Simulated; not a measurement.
# ScIn3: a trial structure relaxed, part 2 of 3

The task: take a trial cell of ScIn3 to zero force and stress.

DFT PBE, scalar-relativistic, plane waves, PAW. The steps go on from the part before.

### Step 3. Rough relaxation on the coarse mesh

The input, input.yaml:

```yaml
crystal:
  lattice:
    - [4.85898845, 0.0, 0.0]
    - [-2.42949422, 4.20800743, 0.0]
    - [0.0, 0.0, 5.0496294]
  atoms:
    - { symbol: Sc, position: [0.66666667, 0.33333333, 0.11886088] }
    - { symbol: In, position: [0.44186149, 0.3813344, 0.47399234] }
    - { symbol: In, position: [0.6186656, 0.0605271, 0.47399234] }
    - { symbol: In, position: [0.9394729, 0.55813851, 0.47399234] }
basis:
  ecutwfc: 420
kpoints:
  mp_grid: { grid: [6, 6, 4] }
hamiltonian:
  xc: pbe
scf:
  occupations: { method: gaussian, width: 0.1 }
  lower_state_search: "off"
output:
  forces: true
  stress: true
  eigenvalues: true
relax:
  adjacent_minimum: "off"
  f_tol: 0.04
  max_steps: 70
  cell: { stress_tol: 0.4 }
```

Command:

```sh
> dft run input.yaml --threads 4 --pin off --max-ram 8192MiB --backend cpu --events-out ev --progress --plain --runs-dir out
```

What it wrote:

```text
Warning: RAYON_NUM_THREADS=4 ignored (pool sized by the plan → 4); use --threads N
Engine: dft, aarch64-unknown-linux-gnu
Pseudopotentials: kind: paw
Pseudopotential: Sc, paw, valence charge 11, recommended cutoff 420 eV (normal), Sc.paw
Pseudopotential: In, paw, valence charge 13, recommended cutoff 420 eV (normal), In.paw
Functional definition: PBE
  parameter kappa = 0.804
  parameter beta = 0.06672455060314922
  exchange = pbe_x(kappa = kappa, mu = beta*pi^2/3)
  correlation = pbe_c(beta = beta)
Crystal: 4 atoms, lattice volume = 103.248 Å³
Basis set: ecut = 420 eV, 2015 PW (Γ), exchange–correlation on 72×72×72 points (8 copies of the dense FFT grid, shifted against one another)
Bands: 30, of which v1, the nominal top of the filled ones, is band 25 counted from 1 (24 counted from 0)
Symmetry: 3 space group operations
Space group: P3 (ITA 143), of the structure as read, at distance tolerance 4.7e-5 Å
k-points: 30 of 144 (time reversal used)
Non-local potential: Sc, projectors of the file, l = 0: 3, l = 1: 2, l = 2: 3, l = 3: 1
Non-local potential: In, projectors of the file, l = 0: 2, l = 1: 2, l = 2: 2, l = 3: 2
PAW form: soft (Blöchl's): semilocal exchange-correlation on the pseudo side does not see the compensation charge
PAW one-centre angular grid: Sc, 590 points (default); XC on 64 Gauss nodes
PAW one-centre angular grid: In, 590 points (default); XC on 64 Gauss nodes
Initial density: superposition of atomic densities (neutral atoms: chi_scale 0, normalization atom), corrected by the library's trained network
Initial wavefunctions: pseudopotential atomic-orbital guess
Functional: x = pbe(κ = 0.804, μ = 0.2195149727645171), c = pbe(β = 0.06672455060314922)
SCF iter   1: F=—  HF=-18910.496364 eV  |F-HF|=—  |Δ(HF+E_count)|=         —  Δρ=7.25e-3  dr2=7.83e-2  ethr=1.77e-3  ⟨swp⟩=6.1  Hψ=4198  notcnv=0
preconditioner: auto → LDOS  [metal: Δε(μ)=0.026 eV  Ē_g=14.335 eV  σ=0.100 eV  W_gap=0.14  n_scr=20 (ndim 8)  ℏωp=23.7 eV  f_vac=0.072  D(μ)=2.71/eV (n_scr^D=20)  β→1.0]
SCF iter   2: F=—  HF=-18910.490289 eV  |F-HF|=—  |Δ(HF+E_count)|=   6.08e-3  Δρ=3.79e-3  dr2=1.11e-2  ethr=1.57e-4  ⟨swp⟩=2.0  Hψ=1989  notcnv=0  defer=20
SCF iter   3: F=—  HF=-18910.486981 eV  |F-HF|=—  |Δ(HF+E_count)|=   3.31e-3  Δρ=1.34e-3  dr2=2.91e-3  ethr=2.23e-5  ⟨swp⟩=2.0  Hψ=1638  notcnv=0  defer=20
SCF iter   4: F=—  HF=-18910.486668 eV  |F-HF|=—  |Δ(HF+E_count)|=   3.12e-4  Δρ=5.32e-4  dr2=3.96e-4  ethr=5.82e-6  ⟨swp⟩=2.0  Hψ=1405  notcnv=0  defer=20
SCF iter   5: F=—  HF=-18910.486580 eV  |F-HF|=—  |Δ(HF+E_count)|=   8.81e-5  Δρ=1.36e-4  dr2=3.87e-5  ethr=7.91e-7  ⟨swp⟩=2.0  Hψ=1605  notcnv=0  defer=20
SCF iter   6: F=—  HF=-18910.486581 eV  |F-HF|=—  |Δ(HF+E_count)|=   4.17e-7  Δρ=3.95e-5  dr2=1.82e-6  ethr=7.75e-8  ⟨swp⟩=2.8  Hψ=1479  notcnv=0  defer=20
SCF iter   7: F=—  HF=-18910.486581 eV  |F-HF|=—  |Δ(HF+E_count)|=   5.25e-7  Δρ=1.25e-5  dr2=2.90e-7  ethr=3.65e-9  ⟨swp⟩=2.0  Hψ=1604  notcnv=0  defer=20
SCF iter   8: F=-18910.486581 eV  HF=-18910.486581 eV  |F-HF|=3.24e-8  |Δ(HF+E_count)|=   5.22e-8  Δρ=6.18e-6  dr2=6.54e-8  ethr=2.00e-10  ⟨swp⟩=8.7  Hψ=4205  notcnv=0
SCF 1 converged in 8 iterations: F = -18910.486581 eV  dr2 = 6.54e-8
relax step   1: F+E_penalty+E_count = -18910.48658132 eV  Δ(F+E_penalty+E_count) = +0.000e0 eV  max|allowed force component| = 2.619e1 eV/Å  Δτ_max = 0.0000 Å  P = +73.550 GPa  Ω = 103.248 Å³  (8 SCF iters, dr2 threshold 1.00e-7 eV, accepted)
Crystal: 4 atoms, lattice volume = 108.208 Å³
Basis set: ecut = 420 eV, 2111 PW (Γ), exchange–correlation on 72×72×72 points (8 copies of the dense FFT grid, shifted against one another)
Initial density: handed on by an earlier stage of this run
Initial wavefunctions: those handed on with the density
SCF iter   1: F=—  HF=-18923.854016 eV  |F-HF|=—  |Δ(HF+E_count)|=         —  Δρ=3.55e-2  dr2=2.80e0  ethr=3.10e-3  ⟨swp⟩=6.6  Hψ=3918  notcnv=0
preconditioner: auto → LDOS  [insulator: Δε(μ)=0.126 eV  Ē_g=13.953 eV  σ=0.100 eV  W_gap=0.54  n_scr=20 (ndim 8)  ℏωp=23.1 eV  f_vac=0.050  D(μ)=2.90/eV (n_scr^D=20)  ε∞_Penn≈3.7  β→1.0]
SCF iter   2: F=—  HF=-18923.713815 eV  |F-HF|=—  |Δ(HF+E_count)|=   1.40e-1  Δρ=2.70e-2  dr2=1.37e0  ethr=3.10e-3  ⟨swp⟩=3.0  Hψ=2054  notcnv=0  defer=10
SCF iter   3: F=—  HF=-18923.309679 eV  |F-HF|=—  |Δ(HF+E_count)|=   4.04e-1  Δρ=5.68e-3  dr2=8.29e-2  ethr=2.74e-3  ⟨swp⟩=2.4  Hψ=1686  notcnv=0  defer=10
SCF iter   4: F=—  HF=-18923.301792 eV  |F-HF|=—  |Δ(HF+E_count)|=   7.89e-3  Δρ=2.15e-3  dr2=9.01e-3  ethr=1.66e-4  ⟨swp⟩=1.8  Hψ=1147  notcnv=0  defer=8
SCF iter   5: F=—  HF=-18923.300852 eV  |F-HF|=—  |Δ(HF+E_count)|=   9.40e-4  Δρ=6.79e-4  dr2=5.82e-4  ethr=1.80e-5  ⟨swp⟩=2.1  Hψ=1462  notcnv=0  defer=8
SCF iter   6: F=—  HF=-18923.300848 eV  |F-HF|=—  |Δ(HF+E_count)|=   4.09e-6  Δρ=1.77e-4  dr2=3.43e-5  ethr=1.16e-6  ⟨swp⟩=2.0  Hψ=1535  notcnv=0  defer=8
SCF iter   7: F=—  HF=-18923.300865 eV  |F-HF|=—  |Δ(HF+E_count)|=   1.67e-5  Δρ=5.71e-5  dr2=4.14e-6  ethr=6.86e-8  ⟨swp⟩=2.0  Hψ=1528  notcnv=0  defer=8
SCF iter   8: F=-18923.300866 eV  HF=-18923.300866 eV  |F-HF|=1.06e-7  |Δ(HF+E_count)|=   1.03e-6  Δρ=1.45e-5  dr2=3.24e-7  ethr=8.00e-10  ⟨swp⟩=5.7  Hψ=4724  notcnv=0
SCF 2 converged in 8 iterations: F = -18923.300866 eV  dr2 = 3.24e-7
relax step   2: F+E_penalty+E_count = -18923.30086567 eV  Δ(F+E_penalty+E_count) = -1.281e1 eV  max|allowed force component| = 7.864e0 eV/Å  Δτ_max = 0.1956 Å  P = +27.693 GPa  Ω = 108.208 Å³  energy of the carried Pulay correction = -4.074e-3 eV  (8 SCF iters, dr2 threshold 4.00e-7 eV, accepted)
Crystal: 4 atoms, lattice volume = 120.031 Å³
Basis set: ecut = 420 eV, 2399 PW (Γ), exchange–correlation on 72×72×72 points (8 copies of the dense FFT grid, shifted against one another)
iter 1 solved again at ethr=1.85e-3 eV; its pass at ethr=3.10e-3 eV (dr2=9.26e-1 eV) is discarded
SCF iter   1: F=—  HF=-18925.956327 eV  |F-HF|=—  |Δ(HF+E_count)|=         —  Δρ=1.70e-2  dr2=9.26e-1  ethr=1.85e-3  ⟨swp⟩=1.0  Hψ=5272  notcnv=0
preconditioner: auto → LDOS  [metal: Δε(μ)=0.019 eV  Ē_g=13.066 eV  σ=0.100 eV  W_gap=0.11  n_scr=20 (ndim 8)  ℏωp=22.0 eV  f_vac=0.077  D(μ)=3.52/eV (n_scr^D=20)  β→1.0]
SCF iter   2: F=—  HF=-18925.885597 eV  |F-HF|=—  |Δ(HF+E_count)|=   7.07e-2  Δρ=1.19e-2  dr2=3.15e-1  ethr=1.85e-3  ⟨swp⟩=2.8  Hψ=1737  notcnv=0
SCF iter   3: F=—  HF=-18925.802515 eV  |F-HF|=—  |Δ(HF+E_count)|=   8.31e-2  Δρ=2.98e-3  dr2=2.65e-2  ethr=6.30e-4  ⟨swp⟩=2.0  Hψ=1812  notcnv=0  defer=5
SCF iter   4: F=—  HF=-18925.800435 eV  |F-HF|=—  |Δ(HF+E_count)|=   2.08e-3  Δρ=1.18e-3  dr2=3.39e-3  ethr=5.30e-5  ⟨swp⟩=1.8  Hψ=1028  notcnv=0  defer=5
SCF iter   5: F=—  HF=-18925.800199 eV  |F-HF|=—  |Δ(HF+E_count)|=   2.37e-4  Δρ=3.36e-4  dr2=1.83e-4  ethr=6.78e-6  ⟨swp⟩=3.0  Hψ=1671  notcnv=0  defer=5
SCF iter   6: F=—  HF=-18925.800225 eV  |F-HF|=—  |Δ(HF+E_count)|=   2.64e-5  Δρ=8.31e-5  dr2=7.88e-6  ethr=3.67e-7  ⟨swp⟩=2.0  Hψ=1533  notcnv=0  defer=5
SCF iter   7: F=—  HF=-18925.800232 eV  |F-HF|=—  |Δ(HF+E_count)|=   6.95e-6  Δρ=3.11e-5  dr2=1.68e-6  ethr=1.58e-8  ⟨swp⟩=2.0  Hψ=1621  notcnv=0  defer=5
SCF iter   8: F=-18925.800232 eV  HF=-18925.800232 eV  |F-HF|=7.01e-8  |Δ(HF+E_count)|=   1.23e-7  Δρ=9.16e-6  dr2=9.23e-8  ethr=8.00e-10  ⟨swp⟩=6.6  Hψ=4022  notcnv=0
SCF 3 converged in 8 iterations: F = -18925.800232 eV  dr2 = 9.23e-8
relax step   3: F+E_penalty+E_count = -18925.80023213 eV  Δ(F+E_penalty+E_count) = -2.499e0 eV  max|allowed force component| = 4.006e0 eV/Å  Δτ_max = 0.0905 Å  P = +13.285 GPa  Ω = 120.031 Å³  energy of the carried Pulay correction = -1.306e-2 eV  (8 SCF iters, dr2 threshold 4.00e-7 eV, accepted)
[... from here on, the SCF cycles and remarks between the steps are left out ...]
relax step   4: F+E_penalty+E_count = -18927.45305819 eV  Δ(F+E_penalty+E_count) = -1.653e0 eV  max|allowed force component| = 1.628e0 eV/Å  Δτ_max = 0.1788 Å  P = +5.087 GPa  Ω = 123.490 Å³  energy of the carried Pulay correction = -1.551e-2 eV  (8 SCF iters, dr2 threshold 4.00e-7 eV, accepted)
relax step   5: F+E_penalty+E_count = -18928.15913999 eV  Δ(F+E_penalty+E_count) = -7.061e-1 eV  max|allowed force component| = 4.915e-1 eV/Å  Δτ_max = 0.1760 Å  P = +0.887 GPa  Ω = 125.266 Å³  energy of the carried Pulay correction = -1.674e-2 eV  (7 SCF iters, dr2 threshold 4.00e-7 eV, accepted)
relax step   6: F+E_penalty+E_count = -18928.23467596 eV  Δ(F+E_penalty+E_count) = -7.554e-2 eV  max|allowed force component| = 3.739e-1 eV/Å  Δτ_max = 0.0476 Å  P = +0.302 GPa  Ω = 124.718 Å³  energy of the carried Pulay correction = -1.636e-2 eV  (7 SCF iters, dr2 threshold 4.00e-7 eV, accepted)
relax step   7: F+E_penalty+E_count = -18928.31859706 eV  Δ(F+E_penalty+E_count) = -8.392e-2 eV  max|allowed force component| = 2.227e-1 eV/Å  Δτ_max = 0.0970 Å  P = -0.212 GPa  Ω = 122.476 Å³  energy of the carried Pulay correction = -1.480e-2 eV  (7 SCF iters, dr2 threshold 4.00e-7 eV, accepted)
relax step   8: F+E_penalty+E_count = -18928.40326105 eV  Δ(F+E_penalty+E_count) = -8.466e-2 eV  max|allowed force component| = 3.336e-1 eV/Å  Δτ_max = 0.1227 Å  P = +0.384 GPa  Ω = 116.687 Å³  energy of the carried Pulay correction = -1.061e-2 eV  (7 SCF iters, dr2 threshold 4.00e-7 eV, accepted)
relax step   9: F+E_penalty+E_count = -18928.68742943 eV  Δ(F+E_penalty+E_count) = -2.842e-1 eV  max|allowed force component| = 6.966e-1 eV/Å  Δτ_max = 0.1133 Å  P = -0.772 GPa  Ω = 114.736 Å³  energy of the carried Pulay correction = -9.154e-3 eV  (7 SCF iters, dr2 threshold 4.00e-7 eV, accepted)
relax step  10: F+E_penalty+E_count = -18929.12907270 eV  Δ(F+E_penalty+E_count) = -4.416e-1 eV  max|allowed force component| = 2.543e-1 eV/Å  Δτ_max = 0.0869 Å  P = -1.893 GPa  Ω = 110.626 Å³  energy of the carried Pulay correction = -5.992e-3 eV  (7 SCF iters, dr2 threshold 4.00e-7 eV, accepted)
relax step  11: F+E_penalty+E_count = -18929.47452397 eV  Δ(F+E_penalty+E_count) = -3.455e-1 eV  max|allowed force component| = 1.841e-1 eV/Å  Δτ_max = 0.0692 Å  P = -2.045 GPa  Ω = 105.209 Å³  energy of the carried Pulay correction = -1.634e-3 eV  (6 SCF iters, dr2 threshold 4.00e-7 eV, accepted)
relax step  12: F+E_penalty+E_count = -18929.74382506 eV  Δ(F+E_penalty+E_count) = -2.693e-1 eV  max|allowed force component| = 1.641e-1 eV/Å  Δτ_max = 0.0616 Å  P = -0.634 GPa  Ω = 98.491 Å³  energy of the carried Pulay correction = +4.096e-3 eV  (7 SCF iters, dr2 threshold 4.00e-7 eV, accepted)
relax step  13: F+E_penalty+E_count = -18929.95028874 eV  Δ(F+E_penalty+E_count) = -2.065e-1 eV  max|allowed force component| = 2.410e-1 eV/Å  Δτ_max = 0.0477 Å  P = +1.144 GPa  Ω = 92.822 Å³  energy of the carried Pulay correction = +9.237e-3 eV  (6 SCF iters, dr2 threshold 4.00e-7 eV, accepted)
relax step  14: F+E_penalty+E_count = -18929.89097864 eV  Δ(F+E_penalty+E_count) = +5.931e-2 eV  max|allowed force component| = 1.665e-1 eV/Å  Δτ_max = 0.0768 Å  P = +3.214 GPa  Ω = 88.213 Å³  energy of the carried Pulay correction = +1.364e-2 eV  (6 SCF iters, dr2 threshold 4.00e-7 eV, rejected (line search))
relax step  15: F+E_penalty+E_count = -18930.01858961 eV  Δ(F+E_penalty+E_count) = -6.830e-2 eV  max|allowed force component| = 8.408e-2 eV/Å  Δτ_max = 0.0973 Å  P = -0.669 GPa  Ω = 93.200 Å³  energy of the carried Pulay correction = +8.884e-3 eV  (8 SCF iters, accepted)
relax step  16: F+E_penalty+E_count = -18930.02753457 eV  Δ(F+E_penalty+E_count) = -8.945e-3 eV  max|allowed force component| = 7.158e-3 eV/Å  Δτ_max = 0.0600 Å  P = -0.211 GPa  Ω = 92.307 Å³  energy of the carried Pulay correction = +9.718e-3 eV  (6 SCF iters, dr2 threshold 4.00e-7 eV, accepted)
relax step  17: F+E_penalty+E_count = -18930.02949900 eV  Δ(F+E_penalty+E_count) = -1.964e-3 eV  max|allowed force component| = 2.535e-3 eV/Å  Δτ_max = 0.0220 Å  P = +0.017 GPa  Ω = 91.850 Å³  energy of the carried Pulay correction = +1.015e-2 eV  (6 SCF iters, dr2 threshold 4.00e-7 eV, accepted)
relax step  18: F+E_penalty+E_count = -18930.18089173 eV  Δ(F+E_penalty+E_count) = -1.514e-1 eV  max|allowed force component| = 5.330e-3 eV/Å  Δτ_max = 0.0000 Å  P = +2.648 GPa  Ω = 91.850 Å³  stress off target by 4.07e0 GPa  SCF on the basis re-selected at this cell (its energy is not comparable with the rows above)  (6 SCF iters)
relax step  19: F+E_penalty+E_count = -18930.22707355 eV  Δ(F+E_penalty+E_count) = -4.618e-2 eV  max|allowed force component| = 5.433e-2 eV/Å  Δτ_max = 0.0365 Å  P = +1.139 GPa  Ω = 94.049 Å³  energy of the carried Pulay correction = -5.767e-4 eV  (6 SCF iters, dr2 threshold 4.00e-7 eV, accepted)
relax step  20: F+E_penalty+E_count = -18930.23420699 eV  Δ(F+E_penalty+E_count) = -7.133e-3 eV  max|allowed force component| = 5.597e-3 eV/Å  Δτ_max = 0.0323 Å  P = -0.215 GPa  Ω = 96.436 Å³  energy of the carried Pulay correction = -1.179e-3 eV  (6 SCF iters, dr2 threshold 4.00e-7 eV, accepted)
Basis set: ecut = 420 eV, 1889 PW (Γ), exchange–correlation on 90×90×48 points (8 copies of the dense FFT grid, shifted against one another)
iter 1 solved again at ethr=9.31e-9 eV; its pass at ethr=3.10e-3 eV (dr2=4.65e-6 eV) is discarded
SCF iter   1: F=—  HF=-18930.235306 eV  |F-HF|=—  |Δ(HF+E_count)|=         —  Δρ=8.98e-5  dr2=1.51e-6  ethr=9.31e-9  ⟨swp⟩=3.7  Hψ=6400  notcnv=0
preconditioner: auto → Kerker (q_TF=auto, 2.445 Å⁻¹)  [metal: Δε(μ)=0.078 eV  Ē_g=12.956 eV  σ=0.100 eV  W_gap=0.39  n_scr=32 (ndim 8)  ℏωp=24.5 eV  f_vac=0.000  D(μ)=1.43/eV (n_scr^D=6)]
SCF iter   2: F=—  HF=-18930.235305 eV  |F-HF|=—  |Δ(HF+E_count)|=   1.75e-6  Δρ=4.41e-5  dr2=3.41e-7  ethr=3.02e-9  ⟨swp⟩=2.0  Hψ=1350  notcnv=0
SCF iter   3: F=—  HF=-18930.235305 eV  |F-HF|=—  |Δ(HF+E_count)|=   5.70e-7  Δρ=9.77e-6  dr2=3.80e-8  ethr=6.81e-10  ⟨swp⟩=2.0  Hψ=1439  notcnv=0
SCF iter   4: F=-18930.235305 eV  HF=-18930.235305 eV  |F-HF|=5.35e-10  |Δ(HF+E_count)|=   1.58e-8  Δρ=1.27e-6  dr2=1.97e-9  ethr=5.12e-12  ⟨swp⟩=3.5  Hψ=3734  notcnv=0
SCF 21 converged in 4 iterations: F = -18930.235305 eV  dr2 = 1.97e-9
relax step  21: F+E_penalty+E_count = -18930.23530518 eV  Δ(F+E_penalty+E_count) = -1.098e-3 eV  max|allowed force component| = 5.593e-3 eV/Å  Δτ_max = 0.0000 Å  P = -0.222 GPa  Ω = 96.436 Å³  stress off target by 2.38e-1 GPa  SCF on the basis re-selected at this cell (its energy is not comparable with the rows above)  (4 SCF iters)
basis re-selected at this cell: Δ(F+E_penalty+E_count) = -1.098e-3 eV, ΔP = -0.007 GPa vs the last step (what re-selecting the basis moved, of the pressure what is left beyond the Pulay correction that the steps carried, after the strain that the cell walked since its last selection, with what the two solves' SCF thresholds leave and, on support functions, any second-order correction that the steps lacked; it is no measure of the basis error at this ecutwfc). The dense FFT grid was sized anew with the basis: this SCF ran on 45×45×24 points, the steps before it on 40×40×24, so part of this shift can come from that change (see relax.cell in the input reference). This SCF's stress stands 2.38e-1 GPa from its target on what of the cell is left free (relax.cell.stress_tol is 4.00e-1 GPa) and its largest allowed force component is 5.59e-3 eV/Å (relax.f_tol is 4.00e-2 eV/Å): within both
SCF converged after 4 iterations
Free energy (F): -18930.235305 eV
Harris-Foulkes:  -18930.235305 eV  (|F-HF|=5.35e-10)
Internal energy: -18930.228134 eV  (E = F + TS)
E sigma→0 (E₀):  -18930.231720 eV
Entropy (-TS):   -0.007171 eV (-1.793 meV/atom)
Fermi energy:    11.038803 eV
--- Per-component energies (eV) ---
  E_band       = -201.370915
  E_kinetic    = 989.256390
  E_local      = -3970.023867  (includes V_loc(G=0)·N_el)
  E_nonlocal   = 1181.880856
  E_hartree    = 1524.294326
  E_xc         = -752.109055
  E_vxc        = -429.506846  (∫ρ·V_xc dr)
  E_paw        = -13417.029871  (= ΣΔE_a)
  E_vpaw       = -1021.565292  (= ΣTr[D̂ρ^β])
  E_aug_tail   = 0.000085  (compensation charges beyond the density's cutoff)
  E_ewald      = -4486.496999
  E_smearing   = -0.007171  (= −TS)
  E_closure    = -0.000000  (closes the sum)
  Σ components = -18930.235305   (vs F -18930.235305, Δ=0.00e0)
--- Forces (eV/Å), atoms counted from 1 ---
  atom   1  Sc     0.00000000     0.00000000    -0.00559366
  atom   2  In    -0.00047023    -0.00033351     0.00186385
  atom   3  In     0.00052394    -0.00024047     0.00186385
  atom   4  In    -0.00005372     0.00057398     0.00186385
  max |Σ_I F_I| component: 2.11e-6 eV/Å
--- Stress (GPa, compression-positive) ---
       -0.238454       0.000000       0.000000
       -0.000000      -0.238454      -0.000000
        0.000000      -0.000000      -0.188478
  P = ⅓ Tr σ = -0.2218 GPa (-2.218 kbar)
--- Band table (eV; the first three rows and the last of 30) ---
  k-point 0: bands = ["-39.0594", "-17.6973", "-17.6973", "-17.4228", "-4.1656", "-3.9750", "-3.9750", "-3.8249", "-3.7077", "-3.7077", "-3.5568", "-3.4323", "-3.4323", "-3.3995", "-3.3995", "-3.2919", "-3.2910", "-3.2910", "-3.1448", "1.5388", "6.4496", "6.4496", "7.2848", "8.3681", "8.3681", "9.8213", "12.8973", "13.0504", "13.0504", "13.6440"]
  k-point 1: bands = ["-39.0322", "-17.6708", "-17.6708", "-17.6540", "-4.0161", "-3.8653", "-3.8653", "-3.7557", "-3.6430", "-3.6026", "-3.6026", "-3.4490", "-3.4490", "-3.4195", "-3.4076", "-3.4076", "-3.3587", "-3.3587", "-3.1364", "2.6752", "7.4326", "7.4326", "8.4111", "9.0008", "9.0008", "11.0509", "12.4053", "13.1126", "13.1126", "13.2642"]
  k-point 2: bands = ["-39.0049", "-17.8780", "-17.6442", "-17.6442", "-3.9413", "-3.9378", "-3.8171", "-3.8171", "-3.7646", "-3.7646", "-3.5434", "-3.5208", "-3.5208", "-3.4003", "-3.3777", "-3.3777", "-3.1279", "-3.0582", "-3.0582", "5.5881", "7.0095", "9.4599", "9.4599", "10.1643", "10.3456", "10.3456", "10.9732", "10.9732", "13.8480", "13.8480"]
  k-point 29: bands = ["-39.0322", "-17.6710", "-17.6710", "-17.6538", "-3.7639", "-3.7528", "-3.7527", "-3.6317", "-3.6317", "-3.5630", "-3.5592", "-3.5592", "-3.5057", "-3.4817", "-3.4817", "-3.4546", "-3.4212", "-3.4212", "-3.3951", "4.1361", "4.1364", "5.9405", "10.3709", "10.3709", "10.7542", "12.1461", "12.2212", "12.2212", "12.8677", "12.8678"]
--- Relaxed structure (19 steps of the walk, 18 accepted, 2 SCFs on fresh bases) ---
  F+E_penalty+E_count = -18930.23530518 eV   max|allowed force component| = 5.593e-3 eV/Å   (the final SCF, on the basis selected at the relaxed cell)
  cell:  # Å, volume = 96.4365 Å³
    - [6.100337517028419, -3.624243743304713e-9, -1.2257938181969935e-16]
    - [-3.050168755375522, 5.283047263218017, 9.960980976633434e-17]
    - [-1.2738874702636719e-16, 4.598432921650437e-17, 2.9922852465665772]
  atoms:
    - { symbol: Sc, position: [0.6666666666666667, 0.3333333333333334, 0.011032678095605208] }
    - { symbol: In, position: [0.16965211081729778, 0.3333379932012095, 0.5099350739681315] }
    - { symbol: In, position: [0.6666620067987907, -0.16368588238391168, 0.5099350739681315] }
    - { symbol: In, position: [1.1636858823839116, 0.830347889182702, 0.5099350739681315] }
```

Wall time 61 s (4 threads of Arm Neoverse V1, shared host); peak memory 0.45 GiB.

Relaxation path:

| step | energy from step 1 (eV/cell) | largest force component (eV/Å) | pressure (GPa) | volume (Å³) |
| --- | --- | --- | --- | --- |
| 1 | 0.0000 | 26.1916 | 73.55 | 103.25 |
| 2 | -12.8143 | 7.8641 | 27.69 | 108.21 |
| 3 | -15.3137 | 4.0065 | 13.29 | 120.03 |
| 4 | -16.9665 | 1.6279 | 5.09 | 123.49 |
| 5 | -17.6726 | 0.4915 | 0.89 | 125.27 |
| 6 | -17.7481 | 0.3739 | 0.30 | 124.72 |
| 7 | -17.8320 | 0.2227 | -0.21 | 122.48 |
| 8 | -17.9167 | 0.3336 | 0.38 | 116.69 |
| 9 | -18.2008 | 0.6966 | -0.77 | 114.74 |
| 10 | -18.6425 | 0.2543 | -1.89 | 110.63 |
| 11 | -18.9879 | 0.1841 | -2.04 | 105.21 |
| 12 | -19.2572 | 0.1641 | -0.63 | 98.49 |
| 13 | -19.4637 | 0.2410 | 1.14 | 92.82 |
| 14 | -19.4044 | 0.1666 | 3.21 | 88.21 |
| 15 | -19.5320 | 0.0841 | -0.67 | 93.20 |
| 16 | -19.5410 | 0.0072 | -0.21 | 92.31 |
| 17 | -19.5429 | 0.0025 | 0.02 | 91.85 |
| 18 | -19.6943 | 0.0053 | 2.65 | 91.85 |
| 19 | -19.7405 | 0.0543 | 1.14 | 94.05 |
| 20 | -19.7476 | 0.0056 | -0.21 | 96.44 |
| 21 | -19.7487 | 0.0056 | -0.22 | 96.44 |

Step 1 is the start. Steps 18, 21 each repeat the geometry before them on a plane-wave basis chosen anew, so the energy can jump there without any move. Step 14 was tried and not accepted.

|  | before | after | change |
| --- | --- | --- | --- |
| a (Å) | 4.859 | 6.100 | +25.5 % |
| b (Å) | 4.859 | 6.100 | +25.5 % |
| c (Å) | 5.050 | 2.992 | -40.7 % |
| volume (Å³/atom) | 25.81 | 24.11 | -6.6 % |
| shortest distance (Å) | 2.123 | 2.992 | +40.9 % |
| space group (0.01 Å) | P3 | P-62m | changed |

(Continued in part 3 of 3.)
